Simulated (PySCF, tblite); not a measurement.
# C10H10Fe: changes of charge, part 2 of 2

tblite 0.8.0 and PySCF 2.14.0. Atoms count from 0. The steps go on from the part before.

### Step 7. Single point (C₁₀H₁₀Fe): TPSSh-D3(BJ)/ma-def2-SVP

Geometry: PBE0-D3(BJ)/def2-SVP, that of another charge or spin state.

What the job is given:

```
{"job": {"kind": "sp", "xc": "TPSSh", "basis": "ma-def2-SVP", "d3": "d3bj", "grid": 3}, "charge": 0, "multiplicity": 1}
Fe    -0.002085     0.003936    -0.000460
C      1.202683    -0.000421     1.761993
C      0.377742     1.153263     1.717496
C     -0.980490     0.724463     1.655781
C     -0.987033    -0.704961     1.658772
C      0.366789    -1.146090     1.722546
C      1.204666     0.002106    -1.761241
C      0.374618     1.152274    -1.719956
C     -0.981820     0.717790    -1.658545
C     -0.982312    -0.711674    -1.658558
C      0.373589    -1.147170    -1.720175
H      2.292828    -0.005696     1.774695
H      0.725042     2.186384     1.709415
H     -1.856501     1.371453     1.621180
H     -1.868898    -1.344053     1.625808
H      0.704226    -2.182512     1.717501
H      2.294825     0.001558    -1.772900
H      0.717398     2.186924    -1.713183
H     -1.860585     1.361140    -1.625961
H     -1.861540    -1.354379    -1.625515
H      0.715525    -2.182106    -1.712662
```

Log, cut to the lines that bear on the results:

```text
coarse grid: 83976 points
cycle   1  E = -1636.8036963021  dE =  1.422e+01  |g| = 5.723e+00  |ddm| = 2.202e+01
cycle   2  E = -1584.6884403034  dE =  5.212e+01  |g| = 1.345e+01  |ddm| = 3.818e+02
cycle   3  E = -1636.5497598921  dE = -5.186e+01  |g| = 7.028e+00  |ddm| = 3.232e+02
cycle   4  E = -1645.5368019209  dE = -8.987e+00  |g| = 5.102e+00  |ddm| = 6.394e+01
cycle   5  E = -1645.4564666069  dE =  8.034e-02  |g| = 5.213e+00  |ddm| = 6.624e+00
cycle   6  E = -1645.5535291650  dE = -9.706e-02  |g| = 5.179e+00  |ddm| = 2.682e-01
cycle   7  E = -1645.6880725888  dE = -1.345e-01  |g| = 5.120e+00  |ddm| = 7.929e-01
cycle   8  E = -1646.0393496146  dE = -3.513e-01  |g| = 4.928e+00  |ddm| = 2.869e+00
cycle   9  E = -1647.9300100506  dE = -1.891e+00  |g| = 3.985e+00  |ddm| = 4.395e+00
cycle  10  E = -1636.5394520819  dE =  1.139e+01  |g| = 5.555e+00  |ddm| = 1.342e+02
[... 10 cycles left out ...]
cycle  21  E = -1648.2517030270  dE =  9.905e-01  |g| = 3.811e+00  |ddm| = 4.459e+00
cycle  22  E = -1648.4142180181  dE = -1.625e-01  |g| = 3.691e+00  |ddm| = 3.173e+00
cycle  23  E = -1649.0568581685  dE = -6.426e-01  |g| = 3.152e+00  |ddm| = 1.748e+00
cycle  24  E = -1648.9602197351  dE =  9.664e-02  |g| = 3.114e+00  |ddm| = 4.237e+00
cycle  25  E = -1649.4304376097  dE = -4.702e-01  |g| = 2.732e+00  |ddm| = 3.308e+00
cycle  26  E = -1649.0015624381  dE =  4.289e-01  |g| = 3.095e+00  |ddm| = 3.253e+00
cycle  27  E = -1649.0880875856  dE = -8.653e-02  |g| = 3.028e+00  |ddm| = 3.894e+00
cycle  28  E = -1650.5006061978  dE = -1.413e+00  |g| = 2.100e-01  |ddm| = 4.778e+00
cycle  29  E = -1650.5064162467  dE = -5.810e-03  |g| = 1.452e-01  |ddm| = 1.484e+00
cycle  30  E = -1650.5111201121  dE = -4.704e-03  |g| = 5.395e-02  |ddm| = 5.787e-01
final grid: 260168 points
cycle  31  E = -1650.4994511076  dE =  1.195e-02  |g| = 2.852e-01  |ddm| = 8.740e-01
cycle  32  E = -1649.8154756540  dE =  6.840e-01  |g| = 2.191e+00  |ddm| = 4.537e+00
cycle  33  E = -1650.5102492369  dE = -6.948e-01  |g| = 8.382e-02  |ddm| = 3.826e+00
cycle  34  E = -1650.5116839194  dE = -1.435e-03  |g| = 4.140e-02  |ddm| = 3.893e-01
cycle  35  E = -1650.5119957642  dE = -3.118e-04  |g| = 9.927e-03  |ddm| = 1.589e-01
cycle  36  E = -1650.5120220160  dE = -2.625e-05  |g| = 1.165e-03  |ddm| = 3.796e-02
cycle  37  E = -1650.5120222021  dE = -1.860e-07  |g| = 5.454e-04  |ddm| = 5.560e-03
cycle  38  E = -1650.5120222762  dE = -7.416e-08  |g| = 1.494e-04  |ddm| = 2.253e-03
cycle  39  E = -1650.5120222804  dE = -4.182e-09  |g| = 4.317e-05  |ddm| = 5.284e-04
converged SCF energy = -1650.5120222804
```

It took 2 min on 1 thread of Intel Xeon 6975P-C, shared host; peak memory 1.3 GiB.

### Step 8. Single point (C10H10Fe+ (doublet)): TPSSh-D3(BJ)/ma-def2-SVP

Geometry: PBE0-D3(BJ)/def2-SVP.

The job, as its differences from that of step 7:

```diff
@@ -1,2 +1,2 @@
-{"job": {"kind": "sp", "xc": "TPSSh", "basis": "ma-def2-SVP", "d3": "d3bj", "grid": 3}, "charge": 0, "multiplicity": 1}
+{"job": {"kind": "sp", "xc": "TPSSh", "basis": "ma-def2-SVP", "d3": "d3bj", "grid": 3}, "charge": 1, "multiplicity": 2}
 Fe    -0.002085     0.003936    -0.000460
```

Log:

```text
final grid: 260168 points
cycle   1  E = -1650.2774148320  dE = -8.558e-10  |g| = 6.986e-05  |ddm| = 4.755e-04
converged SCF energy = -1650.2774148320
```

Wall time 9.6 min (1 thread of Intel Xeon 6975P-C, shared host); peak memory 1.3 GiB.

### Step 9. Single point (C10H10Fe): TPSSh-D3(BJ)/ma-def2-SVP in acetonitrile

Geometry: PBE0-D3(BJ)/def2-SVP.

What the job is given:

```
{"job": {"kind": "sp", "xc": "TPSSh", "basis": "ma-def2-SVP", "d3": "d3bj", "grid": 3, "solvent": "acetonitrile"}, "charge": 0, "multiplicity": 1}
Fe     0.000321     0.001711     0.000374
C      1.211434    -0.000304     1.638148
C      0.376095     1.155187     1.635854
C     -0.980919     0.717968     1.634323
C     -0.984428    -0.707779     1.635260
C      0.370408    -1.151654     1.637345
C      1.212814     0.001082    -1.637397
C      0.374985     1.154611    -1.636754
C     -0.980939     0.714428    -1.636074
C     -0.981281    -0.711200    -1.635850
C      0.374426    -1.152037    -1.636375
H      2.300191    -0.003008     1.619510
H      0.715138     2.189793     1.615236
H     -1.860150     1.359983     1.611914
H     -1.866789    -1.345515     1.613711
H      0.704361    -2.187940     1.618152
H      2.301558     0.000811    -1.617774
H      0.711723     2.189982    -1.616711
H     -1.861608     1.354517    -1.614996
H     -1.862252    -1.350867    -1.614579
H      0.710647    -2.187569    -1.616088
```

Log:

```text
final grid: 260168 points
cycle   1  E = -1650.5235228125  dE = -4.156e-04  |g| = 2.438e-02  |ddm| = 1.625e+00
cycle   2  E = -1650.5227271097  dE =  7.957e-04  |g| = 7.765e-02  |ddm| = 3.683e-01
cycle   3  E = -1650.5231758563  dE = -4.487e-04  |g| = 5.737e-02  |ddm| = 3.249e-01
cycle   4  E = -1650.5236764786  dE = -5.006e-04  |g| = 1.755e-03  |ddm| = 1.582e-01
cycle   5  E = -1650.5236770944  dE = -6.157e-07  |g| = 7.879e-04  |ddm| = 8.888e-03
cycle   6  E = -1650.5236772079  dE = -1.136e-07  |g| = 2.154e-04  |ddm| = 7.173e-03
cycle   7  E = -1650.5236772152  dE = -7.284e-09  |g| = 2.855e-05  |ddm| = 6.929e-04
converged SCF energy = -1650.5236772152
```

Run time: 43 s. Hardware: 1 thread of Intel Xeon 6975P-C, shared host; peak memory 1.3 GiB.

### Step 10. Single point (C₁₀H₁₀Fe+ (doublet)): TPSSh-D3(BJ)/ma-def2-SVP in acetonitrile

Geometry: PBE0-D3(BJ)/def2-SVP.

What the job is given:

```
{"job": {"kind": "sp", "xc": "TPSSh", "basis": "ma-def2-SVP", "d3": "d3bj", "grid": 3, "solvent": "acetonitrile"}, "charge": 1, "multiplicity": 2}
Fe    -0.002085     0.003936    -0.000460
C      1.202683    -0.000421     1.761993
C      0.377742     1.153263     1.717496
C     -0.980490     0.724463     1.655781
C     -0.987033    -0.704961     1.658772
C      0.366789    -1.146090     1.722546
C      1.204666     0.002106    -1.761241
C      0.374618     1.152274    -1.719956
C     -0.981820     0.717790    -1.658545
C     -0.982312    -0.711674    -1.658558
C      0.373589    -1.147170    -1.720175
H      2.292828    -0.005696     1.774695
H      0.725042     2.186384     1.709415
H     -1.856501     1.371453     1.621180
H     -1.868898    -1.344053     1.625808
H      0.704226    -2.182512     1.717501
H      2.294825     0.001558    -1.772900
H      0.717398     2.186924    -1.713183
H     -1.860585     1.361140    -1.625961
H     -1.861540    -1.354379    -1.625515
H      0.715525    -2.182106    -1.712662
```

Log:

```text
final grid: 260168 points
cycle   1  E = -1650.3519236869  dE =  3.144e-04  |g| = 5.212e-02  |ddm| = 1.536e+00
cycle   2  E = -1650.3149410768  dE =  3.698e-02  |g| = 3.466e-01  |ddm| = 7.324e-01
cycle   3  E = -1650.3528392709  dE = -3.790e-02  |g| = 1.171e-02  |ddm| = 5.720e-01
cycle   4  E = -1650.3529069111  dE = -6.764e-05  |g| = 7.472e-04  |ddm| = 4.494e-02
cycle   5  E = -1650.3529071177  dE = -2.066e-07  |g| = 4.322e-04  |ddm| = 3.546e-03
cycle   6  E = -1650.3529072093  dE = -9.153e-08  |g| = 1.309e-04  |ddm| = 2.994e-03
cycle   7  E = -1650.3529072174  dE = -8.156e-09  |g| = 4.215e-05  |ddm| = 5.104e-04
converged SCF energy = -1650.3529072174
```

It took 72 s on 1 thread of Intel Xeon 6975P-C, shared host; peak memory 1.3 GiB.

### Step 11. Single point (C10H10Fe): TPSSh-D3(BJ)/ma-def2-SVP in dichloromethane

Geometry: PBE0-D3(BJ)/def2-SVP.

What the job is given:

```
{"job": {"kind": "sp", "xc": "TPSSh", "basis": "ma-def2-SVP", "d3": "d3bj", "grid": 3, "solvent": "dichloromethane"}, "charge": 0, "multiplicity": 1}
Fe     0.000321     0.001711     0.000374
C      1.211434    -0.000304     1.638148
C      0.376095     1.155187     1.635854
C     -0.980919     0.717968     1.634323
C     -0.984428    -0.707779     1.635260
C      0.370408    -1.151654     1.637345
C      1.212814     0.001082    -1.637397
C      0.374985     1.154611    -1.636754
C     -0.980939     0.714428    -1.636074
C     -0.981281    -0.711200    -1.635850
C      0.374426    -1.152037    -1.636375
H      2.300191    -0.003008     1.619510
H      0.715138     2.189793     1.615236
H     -1.860150     1.359983     1.611914
H     -1.866789    -1.345515     1.613711
H      0.704361    -2.187940     1.618152
H      2.301558     0.000811    -1.617774
H      0.711723     2.189982    -1.616711
H     -1.861608     1.354517    -1.614996
H     -1.862252    -1.350867    -1.614579
H      0.710647    -2.187569    -1.616088
```

Log:

```text
final grid: 260168 points
cycle   1  E = -1650.5227003878  dE = -2.954e-04  |g| = 2.179e-02  |ddm| = 1.397e+00
cycle   2  E = -1650.5219583605  dE =  7.420e-04  |g| = 7.448e-02  |ddm| = 3.226e-01
cycle   3  E = -1650.5224602316  dE = -5.019e-04  |g| = 4.853e-02  |ddm| = 2.962e-01
cycle   4  E = -1650.5228214941  dE = -3.613e-04  |g| = 1.524e-03  |ddm| = 1.374e-01
cycle   5  E = -1650.5228219625  dE = -4.684e-07  |g| = 6.822e-04  |ddm| = 7.545e-03
cycle   6  E = -1650.5228220475  dE = -8.498e-08  |g| = 1.751e-04  |ddm| = 5.440e-03
cycle   7  E = -1650.5228220521  dE = -4.671e-09  |g| = 3.514e-05  |ddm| = 6.108e-04
converged SCF energy = -1650.5228220521
```

It took 44 s on 1 thread of Intel Xeon 6975P-C, shared host; peak memory 1.3 GiB.

### Step 12. Single point (C10H10Fe+ (doublet)): TPSSh-D3(BJ)/ma-def2-SVP in dichloromethane

Geometry: PBE0-D3(BJ)/def2-SVP.

What the job is given:

```
{"job": {"kind": "sp", "xc": "TPSSh", "basis": "ma-def2-SVP", "d3": "d3bj", "grid": 3, "solvent": "dichloromethane"}, "charge": 1, "multiplicity": 2}
Fe    -0.002085     0.003936    -0.000460
C      1.202683    -0.000421     1.761993
C      0.377742     1.153263     1.717496
C     -0.980490     0.724463     1.655781
C     -0.987033    -0.704961     1.658772
C      0.366789    -1.146090     1.722546
C      1.204666     0.002106    -1.761241
C      0.374618     1.152274    -1.719956
C     -0.981820     0.717790    -1.658545
C     -0.982312    -0.711674    -1.658558
C      0.373589    -1.147170    -1.720175
H      2.292828    -0.005696     1.774695
H      0.725042     2.186384     1.709415
H     -1.856501     1.371453     1.621180
H     -1.868898    -1.344053     1.625808
H      0.704226    -2.182512     1.717501
H      2.294825     0.001558    -1.772900
H      0.717398     2.186924    -1.713183
H     -1.860585     1.361140    -1.625961
H     -1.861540    -1.354379    -1.625515
H      0.715525    -2.182106    -1.712662
```

Log:

```text
final grid: 260168 points
cycle   1  E = -1650.3454944330  dE =  2.756e-04  |g| = 4.584e-02  |ddm| = 1.343e+00
cycle   2  E = -1650.3168801768  dE =  2.861e-02  |g| = 3.048e-01  |ddm| = 6.361e-01
cycle   3  E = -1650.3462025672  dE = -2.932e-02  |g| = 1.045e-02  |ddm| = 5.107e-01
cycle   4  E = -1650.3462573017  dE = -5.473e-05  |g| = 6.155e-04  |ddm| = 4.138e-02
cycle   5  E = -1650.3462574280  dE = -1.263e-07  |g| = 3.902e-04  |ddm| = 2.881e-03
cycle   6  E = -1650.3462575018  dE = -7.379e-08  |g| = 1.212e-04  |ddm| = 2.218e-03
cycle   7  E = -1650.3462575089  dE = -7.100e-09  |g| = 3.704e-05  |ddm| = 4.747e-04
converged SCF energy = -1650.3462575089
```

Run time: 73 s. Hardware: 1 thread of Intel Xeon 6975P-C, shared host; peak memory 1.3 GiB.

### Step 13. Single point (C10H10Fe): TPSSh-D3(BJ)/ma-def2-SVP in N,N-dimethylformamide

Geometry: PBE0-D3(BJ)/def2-SVP.

What the job is given:

```
{"job": {"kind": "sp", "xc": "TPSSh", "basis": "ma-def2-SVP", "d3": "d3bj", "grid": 3, "solvent": "N,N-dimethylformamide"}, "charge": 0, "multiplicity": 1}
Fe     0.000321     0.001711     0.000374
C      1.211434    -0.000304     1.638148
C      0.376095     1.155187     1.635854
C     -0.980919     0.717968     1.634323
C     -0.984428    -0.707779     1.635260
C      0.370408    -1.151654     1.637345
C      1.212814     0.001082    -1.637397
C      0.374985     1.154611    -1.636754
C     -0.980939     0.714428    -1.636074
C     -0.981281    -0.711200    -1.635850
C      0.374426    -1.152037    -1.636375
H      2.300191    -0.003008     1.619510
H      0.715138     2.189793     1.615236
H     -1.860150     1.359983     1.611914
H     -1.866789    -1.345515     1.613711
H      0.704361    -2.187940     1.618152
H      2.301558     0.000811    -1.617774
H      0.711723     2.189982    -1.616711
H     -1.861608     1.354517    -1.614996
H     -1.862252    -1.350867    -1.614579
H      0.710647    -2.187569    -1.616088
```

Log:

```text
final grid: 260168 points
cycle   1  E = -1650.5235349651  dE = -4.176e-04  |g| = 2.442e-02  |ddm| = 1.629e+00
cycle   2  E = -1650.5227388608  dE =  7.961e-04  |g| = 7.768e-02  |ddm| = 3.690e-01
cycle   3  E = -1650.5231862596  dE = -4.474e-04  |g| = 5.750e-02  |ddm| = 3.252e-01
cycle   4  E = -1650.5236891226  dE = -5.029e-04  |g| = 1.758e-03  |ddm| = 1.585e-01
cycle   5  E = -1650.5236897406  dE = -6.180e-07  |g| = 7.895e-04  |ddm| = 8.910e-03
cycle   6  E = -1650.5236898546  dE = -1.140e-07  |g| = 2.160e-04  |ddm| = 7.202e-03
cycle   7  E = -1650.5236898619  dE = -7.326e-09  |g| = 2.846e-05  |ddm| = 6.939e-04
converged SCF energy = -1650.5236898619
```

It took 45 s on 1 thread of Intel Xeon 6975P-C, shared host; peak memory 1.3 GiB.

### Step 14. Single point (C10H10Fe+ (doublet)): TPSSh-D3(BJ)/ma-def2-SVP in N,N-dimethylformamide

Geometry: PBE0-D3(BJ)/def2-SVP.

What the job is given:

```
{"job": {"kind": "sp", "xc": "TPSSh", "basis": "ma-def2-SVP", "d3": "d3bj", "grid": 3, "solvent": "N,N-dimethylformamide"}, "charge": 1, "multiplicity": 2}
Fe    -0.002085     0.003936    -0.000460
C      1.202683    -0.000421     1.761993
C      0.377742     1.153263     1.717496
C     -0.980490     0.724463     1.655781
C     -0.987033    -0.704961     1.658772
C      0.366789    -1.146090     1.722546
C      1.204666     0.002106    -1.761241
C      0.374618     1.152274    -1.719956
C     -0.981820     0.717790    -1.658545
C     -0.982312    -0.711674    -1.658558
C      0.373589    -1.147170    -1.720175
H      2.292828    -0.005696     1.774695
H      0.725042     2.186384     1.709415
H     -1.856501     1.371453     1.621180
H     -1.868898    -1.344053     1.625808
H      0.704226    -2.182512     1.717501
H      2.294825     0.001558    -1.772900
H      0.717398     2.186924    -1.713183
H     -1.860585     1.361140    -1.625961
H     -1.861540    -1.354379    -1.625515
H      0.715525    -2.182106    -1.712662
```

Log:

```text
final grid: 260168 points
cycle   1  E = -1650.3520119878  dE =  3.148e-04  |g| = 5.221e-02  |ddm| = 1.538e+00
cycle   2  E = -1650.3149028493  dE =  3.711e-02  |g| = 3.472e-01  |ddm| = 7.338e-01
cycle   3  E = -1650.3529307138  dE = -3.803e-02  |g| = 1.173e-02  |ddm| = 5.728e-01
cycle   4  E = -1650.3529985405  dE = -6.783e-05  |g| = 7.495e-04  |ddm| = 4.499e-02
cycle   5  E = -1650.3529987487  dE = -2.082e-07  |g| = 4.330e-04  |ddm| = 3.558e-03
cycle   6  E = -1650.3529988405  dE = -9.185e-08  |g| = 1.309e-04  |ddm| = 3.008e-03
cycle   7  E = -1650.3529988487  dE = -8.164e-09  |g| = 4.223e-05  |ddm| = 5.107e-04
converged SCF energy = -1650.3529988487
```

Run time: 73 s. Hardware: 1 thread of Intel Xeon 6975P-C, shared host; peak memory 1.3 GiB.

### Step 15. Changes of charge: TPSSh-D3(BJ)/ma-def2-SVP

This step combines the energies above: geometries from PBE0-D3(BJ)/def2-SVP, zero-point and thermal terms from GFN2-xTB.

What the job is given:

```
{"job": {"kind": "rx", "dirs": [1], "deep": 6, "no_vertical": 1, "level": {"xc": "TPSSh", "basis": "ma-def2-SVP", "d3": "d3bj", "grid": 3, "solvents": ["acetonitrile", "dichloromethane", "N,N-dimethylformamide"]}}, "charge": 0, "multiplicity": 1}
Fe     0.000321     0.001711     0.000374
C      1.211434    -0.000304     1.638148
C      0.376095     1.155187     1.635854
C     -0.980919     0.717968     1.634323
C     -0.984428    -0.707779     1.635260
C      0.370408    -1.151654     1.637345
C      1.212814     0.001082    -1.637397
C      0.374985     1.154611    -1.636754
C     -0.980939     0.714428    -1.636074
C     -0.981281    -0.711200    -1.635850
C      0.374426    -1.152037    -1.636375
H      2.300191    -0.003008     1.619510
H      0.715138     2.189793     1.615236
H     -1.860150     1.359983     1.611914
H     -1.866789    -1.345515     1.613711
H      0.704361    -2.187940     1.618152
H      2.301558     0.000811    -1.617774
H      0.711723     2.189982    -1.616711
H     -1.861608     1.354517    -1.614996
H     -1.862252    -1.350867    -1.614579
H      0.710647    -2.187569    -1.616088
```

Output (the driver's rows laid out field by field):

```text
ionisation and electron attachment, TPSSh-D3(BJ)/ma-def2-SVP // PBE0-D3(BJ)/def2-SVP

row 1
  change                  oxidation
  charge                  1
  multiplicity            2
  formula                 C10H10Fe
  kept                    yes
  pieces                  1
  point_group             C2v
  adiabatic_electronic_ev 6.5458
  adiabatic_ev            6.5283
  free_energy_ev          6.4466
  s2                      0.778
  bonds_moved             0 1 2.037 2.135; 0 6 2.038 2.135; 0 5 2.036 2.104; 0 10 2.037 2.103
  spin_on                 0 Fe 1.18
  charge_moved            0 Fe 0.247
  vertical_back_ev        6.384
  relaxation_parent_ev    0.1618
  solution                solvent acetonitrile, absolute_potential_v 4.5477, solvation_parent_kj -14.99, solvation_ion_kj -198.21; solvent dichloromethane, absolute_potential_v 4.7054, solvation_parent_kj -12.74, solvation_ion_kj -180.75; solvent N,N-dimethylformamide, absolute_potential_v 4.5456, solvation_parent_kj -15.02, solvation_ion_kj -198.45
```

It took 19 min on 1 thread of Intel Xeon 6975P-C, shared host; peak memory 1.3 GiB.

### Step 16. Results

This closing draws on all 2 parts.

| quantity | value |
| --- | --- |
| strongest single infrared mode (GFN2-xTB) | 3119 cm⁻¹, 133 km/mol |
| zero-point energy (GFN2-xTB) | 100.5 kcal/mol |

What this shows: All 57 modes are real, so the xTB geometry is a minimum. GFN2-xTB is a fitted tight-binding method: band positions and strengths are rough. Its intensities can rank the bands wrongly.
